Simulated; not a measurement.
# V2O5: the cost of one run

Computed with an electronic-structure code (DFT, PBE, plane-wave PAW, default files, scalar-relativistic, frozen cores, unless a step's input says otherwise).

## Step 1: Starting point

The structure is orthorhombic, space group Pmmn (No. 59). Conventional cell: a = 3.564 Å, b = 11.512 Å, c = 4.368 Å, α = 90.00°, β = 90.00°, γ = 90.00°. Around V (site symmetry m) lie 5 O at 1.58 to 2.02 Å. O (site symmetry m) has 1 V at 1.58 Å as nearest neighbours. O (site symmetry m) has 3 V at 1.88 to 2.02 Å as nearest neighbours. O (site symmetry mm2) has 2 V at 1.78 Å as nearest neighbours.

Structure file:

```
V O
1.0
     3.56400    0.00000    0.00000
     0.00000   11.51200    0.00000
     0.00000    0.00000    4.36800
V O
4 10
Direct
  0.00000 0.85118 0.10830
  0.00000 0.14882 0.10830
  0.50000 0.35118 0.89170
  0.50000 0.64882 0.89170
  0.00000 0.85430 0.46900
  0.00000 0.14570 0.46900
  0.50000 0.35430 0.53100
  0.50000 0.64570 0.53100
  0.00000 0.68110 0.99700
  0.00000 0.31890 0.99700
  0.50000 0.18110 0.00300
  0.50000 0.81890 0.00300
  0.00000 0.00000 0.99900
  0.50000 0.50000 0.00100
```

The earlier run gave: gap on the mesh 1.83 eV, largest force 0.442 eV/Å, pressure 4.0 GPa.

The printed gradients, by site:

```tsv
site	atoms	first shell	V_zz (10²¹ V/m²)	η	C_Q (MHz)
V	1, 2, 3, 4	5 O at 1.58–2.02 Å	-0.76	0.28	0.957 (⁵¹V)
O5	5, 6, 7, 8	1 V at 1.58 Å; also 1 V at 2.79 Å	-1.18	0.76	0.728 (¹⁷O)
O9	9, 10, 11, 12	3 V at 1.88–2.02 Å	-5.30	0.69	3.28 (¹⁷O)
O13	13, 14	2 V at 1.78 Å, angle 149°	-6.24	0.01	3.86 (¹⁷O)
```

C_Q = eQV_zz/h, which is 24.18 MHz for Q = 1 b and V_zz = 10²¹ V/m²; η = (V_xx − V_yy)/V_zz. Nuclear quadrupole moments: year-2017 set (Pyykkö).

## Step 2: Z stretched by -3 %, ions relaxed

Input file input.yaml:

```yaml
crystal:
  lattice:
    - [3.564, 0.0, 0.0]
    - [0.0, 11.512, 0.0]
    - [0.0, 0.0, 4.23696]
  atoms:
    - { symbol: V, position: [0.0, 0.8514993968, 0.1132752329] }
    - { symbol: V, position: [0.0, 0.1485006032, 0.1132752329] }
    - { symbol: V, position: [0.5, 0.3514993968, 0.8867247671] }
    - { symbol: V, position: [0.5, 0.6485006032, 0.8867247671] }
    - { symbol: O, position: [0.0, 0.8549975377, 0.4758656881] }
    - { symbol: O, position: [0.0, 0.1450024623, 0.4758656881] }
    - { symbol: O, position: [0.5, 0.3549975377, 0.5241343119] }
    - { symbol: O, position: [0.5, 0.6450024623, 0.5241343119] }
    - { symbol: O, position: [0.0, 0.6809045666, 0.9946811994] }
    - { symbol: O, position: [0.0, 0.3190954334, 0.9946811994] }
    - { symbol: O, position: [0.5, 0.1809045666, 0.0053188006] }
    - { symbol: O, position: [0.5, 0.8190954334, 0.0053188006] }
    - { symbol: O, position: [0.0, 0.0, 1.0016852918] }
    - { symbol: O, position: [0.5, 0.5, -0.0016852918] }
kpoints:
  mp_grid: { grid: [7, 2, 6] }
scf:
  occupations: { method: fermi_dirac, width: 0.02 }
hamiltonian:
  xc: pbe
  pseudopotentials: { kind: paw, frozen_core: stored }
output:
  forces: true
  stress: true
  populations: true
  efg: { quadrupole_moments_barn: { V: -0.052, O: -0.02558 } }
  write_density: true
  write_potential: true
  elf: true
  volumetric_format: npy
relax:
  f_tol: 0.02
  max_steps: 60
```

Run with:

```console
$ dft run input.yaml --threads 4 --pin off --max-ram 8192MiB --backend cpu --events-out ev --progress --plain --runs-dir out
```

**Question.** How long does this run take on 4 threads of Intel Xeon 6975P-C (Granite Rapids), shared host, and how much memory does it need?

About 24 s, with a peak of 0.81 GiB.
